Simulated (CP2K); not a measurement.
# GFN0-xTB run of C2H4O2Si (SMILES C#C[SiH](O)O)

Aim: the energy difference between two shapes of C2H4O2Si at GFN0-xTB, from 2 runs. 

The results are computed with CP2K 2026.2.

6 further runs of the same task are left out: 4 that didn't finish, 2 set aside as unsound or not needed.

## Step 1: The system as given

C2H4O2Si: 9 atoms, total charge 0, spin state singlet. SMILES: `C#C[SiH](O)O`. The coordinates come from a GFN2-xTB relaxation. This is one conformer, not always the lowest.

Bond lengths: C1–C2 1.202 Å, C2–Si3 1.861 Å, Si3–O4 1.634 Å, Si3–O5 1.618 Å, C1–H6 1.052 Å, Si3–H7 1.454 Å, O4–H8 0.952 Å, O5–H9 0.954 Å. Angles: C1–C2–Si3 179.2°, C2–Si3–O4 108.8°, C2–Si3–O5 112.1°, O4–Si3–O5 106.4°, C2–C1–H6 179.5°, C2–Si3–H7 111.0°, O4–Si3–H7 113.4°, O5–Si3–H7 105.0°, Si3–O4–H8 120.8°, Si3–O5–H9 120.5°.

## Step 2: Energy and forces at GFN0-xTB

The input, run.inp:

```
&FORCE_EVAL
 METHOD Quickstep
 &DFT
  CHARGE 0
  MULTIPLICITY 1
  &QS
   METHOD XTB
   EPS_DEFAULT 1.0E-10
   &XTB
    GFN_TYPE 0
    CHECK_ATOMIC_CHARGES F
   &END XTB
  &END QS
  &POISSON
   PERIODIC NONE
   POISSON_SOLVER ANALYTIC
  &END POISSON
  &SCF
   SCF_GUESS ATOMIC
   EPS_SCF 1.0E-07
   MAX_SCF 150
   ADDED_MOS 8
   &DIAGONALIZATION
    ALGORITHM STANDARD
   &END DIAGONALIZATION
   &MIXING
    METHOD DIRECT_P_MIXING
    ALPHA 0.4
   &END MIXING
   &SMEAR ON
    METHOD FERMI_DIRAC
    ELECTRONIC_TEMPERATURE [K] 300
   &END SMEAR
  &END SCF
  &PRINT
   &MOMENTS
    PERIODIC F
    REFERENCE COM
    MAX_MOMENT 1
   &END MOMENTS
   &MO ON
    ENERGIES T
    OCCUPATION_NUMBERS T
    NDIGITS 6
    &EACH
     QS_SCF 0
    &END EACH
    ADD_LAST NUMERIC
   &END MO
   &HIRSHFELD OFF
   &END HIRSHFELD
  &END PRINT
 &END DFT
 &SUBSYS
  &CELL
   ABC [angstrom] 19.2 20.3 20.9
   PERIODIC NONE
  &END CELL
  &COORD
   C     -0.740420     1.399970    -1.759270
   C     -0.229270     0.730160    -0.902410
   Si     0.570820    -0.323050     0.406220
   O     -0.279990    -1.709620     0.560920
   O      0.549760     0.390050     1.858200
   H     -1.187540     1.994210    -2.503760
   H      1.978340    -0.539040     0.113500
   H     -0.442780    -2.268130    -0.192100
   H     -0.218920     0.325440     2.418720
  &END COORD
  &TOPOLOGY
   &CENTER_COORDINATES
   &END CENTER_COORDINATES
  &END TOPOLOGY
 &END SUBSYS
 &PRINT
  &FORCES ON
  &END FORCES
 &END PRINT
&END FORCE_EVAL
&GLOBAL
 PROJECT run
 RUN_TYPE ENERGY_FORCE
 PRINT_LEVEL MEDIUM
&END GLOBAL
```

Started as:

```console
$ OMP_NUM_THREADS=1 cp2k.psmp run.inp > run.out
```

Log:

```text
CP2K| version string:                                       CP2K version 2026.2
[...]
 GLOBAL| Method name                                                        CP2K
[...]
 GLOBAL| Run type                                                   ENERGY_FORCE
[...]
                             - Atoms:                                          9
[...]
                             - Spherical basis functions:                     33
[...]
 Number of electrons:                                                         28
[...]
  Fermi energy:                                                -0.28296261199287
[...]
 TB_DIPOLE| Moment [Debye]         -0.25883656      -0.85154300       0.23412558
 TB_DIPOLE| Derivative [a.u.]       0.00000000       0.00000000       0.00000000
[...]
 ENERGY| Total FORCE_EVAL ( QS ) energy [hartree]            -14.734801814945994
 FORCES| Atomic forces [hartree/bohr]
 FORCES|   Atom     x               y               z               |f|
 FORCES|      1  4.08991885E-04  2.72272556E-04 -2.46961572E-04   5.49906105E-04
 FORCES|      2  5.12786244E-03 -3.35407027E-03  4.29349586E-03   7.48190265E-03
 FORCES|      3 -3.32105199E-03 -1.30868861E-02  1.23872869E-02   1.83232325E-02
 FORCES|      4  5.24717667E-03  1.06570919E-02  3.92648817E-03   1.25109464E-02
 FORCES|      5  4.25395318E-03 -4.85496481E-04 -6.78447175E-03   8.02252338E-03
 FORCES|      6 -4.44564913E-03  5.07047182E-03 -6.42988646E-03   9.31755980E-03
 FORCES|      7 -5.34933485E-03  2.51699566E-03 -1.74429523E-03   6.16386375E-03
 FORCES|      8  8.77089358E-04 -1.93219063E-04 -4.15151425E-03   4.24755105E-03
 FORCES|      9 -2.79903757E-03 -1.39716003E-03 -1.25014168E-03   3.36890511E-03
 FORCES| Sum    -5.03069808E-17  1.61112443E-16 -4.12213666E-16
 FORCES| Total atomic force                                       4.45430262E-16
[...]
```

It took 0.4 s on 1 thread of Arm Neoverse N1, shared host; peak memory 0.14 GiB.

## Step 3: The distorted shape

The input, mol.inp:

```
&FORCE_EVAL
   METHOD Quickstep
   &DFT
      &QS
         METHOD XTB
         EPS_DEFAULT 1.0E-10
         &XTB
            GFN_TYPE 0
            CHECK_ATOMIC_CHARGES F
         &END XTB
      &END QS
      &POISSON
         PERIODIC NONE
         POISSON_SOLVER ANALYTIC
      &END POISSON
      &SCF
         SCF_GUESS ATOMIC
         EPS_SCF 1.0E-07
         MAX_SCF 150
         ADDED_MOS 8
         &DIAGONALIZATION
            ALGORITHM STANDARD
         &END DIAGONALIZATION
         &MIXING
            METHOD DIRECT_P_MIXING
            ALPHA 0.4
         &END MIXING
         &SMEAR ON
            METHOD FERMI_DIRAC
            ELECTRONIC_TEMPERATURE [K] 300
         &END SMEAR
      &END SCF
      &PRINT
         &MOMENTS
            PERIODIC F
            REFERENCE COM
            MAX_MOMENT 1
         &END MOMENTS
         &MO ON
            ENERGIES T
            OCCUPATION_NUMBERS T
            NDIGITS 6
            &EACH
               QS_SCF 0
            &END EACH
            ADD_LAST NUMERIC
         &END MO
         &HIRSHFELD OFF
         &END HIRSHFELD
      &END PRINT
   &END DFT
   &SUBSYS
      &CELL
         ABC 18.9 20.6 20.8
         PERIODIC NONE
      &END CELL
      &COORD
         C     -0.640104     1.367203    -1.864702
         C     -0.250200     0.683966    -1.009555
         Si     0.695440    -0.259890     0.364723
         O     -0.228676    -1.802475     0.672722
         O      0.444221     0.417626     1.862425
         H     -1.019118     2.168755    -2.456190
         H      1.905832    -0.554932     0.059972
         H     -0.374354    -2.397019    -0.295723
         H     -0.188684     0.362389     2.341390
      &END COORD
      &TOPOLOGY
         &CENTER_COORDINATES
         &END CENTER_COORDINATES
      &END TOPOLOGY
   &END SUBSYS
   &PRINT
      &FORCES ON
      &END FORCES
   &END PRINT
&END FORCE_EVAL

&GLOBAL
   PROJECT mol
   RUN_TYPE ENERGY_FORCE
   PRINT_LEVEL MEDIUM
&END GLOBAL
```

Started as:

```console
$ OMP_NUM_THREADS=1 cp2k.psmp -i mol.inp > mol.out 2>&1
```

Log:

```text
CP2K| version string:                                       CP2K version 2026.2
[...]
 GLOBAL| Method name                                                        CP2K
[...]
 GLOBAL| Run type                                                   ENERGY_FORCE
[...]
                             - Atoms:                                          9
[...]
                             - Spherical basis functions:                     33
[...]
 Number of electrons:                                                         28
[...]
  Fermi energy:                                                -0.28959658534382
[...]
 TB_DIPOLE| Moment [Debye]          1.90858137       0.69140478      -0.21230316
 TB_DIPOLE| Derivative [a.u.]       0.00000000       0.00000000       0.00000000
[...]
 ENERGY| Total FORCE_EVAL ( QS ) energy [hartree]            -14.654671794394053
 FORCES| Atomic forces [hartree/bohr]
 FORCES|   Atom     x               y               z               |f|
 FORCES|      1 -3.37451420E-02  6.84658842E-02 -6.58107424E-02   1.00783757E-01
 FORCES|      2  4.46666731E-02 -6.71664946E-02  8.28359109E-02   1.15621096E-01
 FORCES|      3 -1.18765920E-01 -1.38196959E-03  4.73660351E-02   1.27870226E-01
 FORCES|      4  7.73777579E-03 -4.07310928E-03 -5.73628142E-02   5.80254759E-02
 FORCES|      5  2.31536565E-01  1.55118818E-02 -1.89200716E-01   2.99410605E-01
 FORCES|      6 -2.13008906E-03 -4.72131177E-03 -6.84186854E-03   8.58133028E-03
 FORCES|      7  8.28705729E-02 -1.56609303E-02 -2.07152325E-02   8.68442137E-02
 FORCES|      8  8.44710994E-03  3.16583504E-02  4.97648788E-02   5.95831182E-02
 FORCES|      9 -2.20617546E-01 -2.26323009E-02  1.59964549E-01   2.73446484E-01
 FORCES| Sum    -8.32667268E-17  4.51028104E-17 -1.66533454E-16
 FORCES| Total atomic force                                       1.91575057E-16
[...]
```

Run time: 0.38 s. Hardware: 1 thread of Arm Neoverse N1, shared host; peak memory 0.14 GiB.

## Step 4: Results

Level: GFN0-xTB.

| quantity | value |
| --- | --- |
| first shape: total energy | -14.73480 Eh |
| first shape: dipole moment (from atomic charges alone) | 0.92 D |
| first shape: HOMO energy | -11.88 eV |
| first shape: LUMO energy | -6.80 eV |
| first shape: HOMO–LUMO gap | 5.08 eV |
| first shape: dispersion energy | -5.91 kJ/mol |
| first shape: largest force on an atom | 0.942 eV/Å |
| distorted shape: total energy | -14.65467 Eh |
| distorted shape: dipole moment (from atomic charges alone) | 2.04 D |
| distorted shape: HOMO energy | -11.82 eV |
| distorted shape: LUMO energy | -6.98 eV |
| distorted shape: HOMO–LUMO gap | 4.84 eV |
| distorted shape: dispersion energy | -6.02 kJ/mol |
| distorted shape: largest force on an atom | 15.396 eV/Å |
| energy change with the atoms displaced | 2.180 eV |

With the atoms displaced the energy rises by 2.18 eV (210 kJ/mol). The first shape isn't relaxed at this level, so the change isn't measured from a minimum. The largest force (first shape) is 0.94 eV/Å: the shape isn't a stationary point for this species at this level. The dipole (first shape) comes from point charges on the atoms alone, without atomic dipoles, so it is partial. The dipole (distorted shape) comes from point charges on the atoms alone, without atomic dipoles, so it is partial.
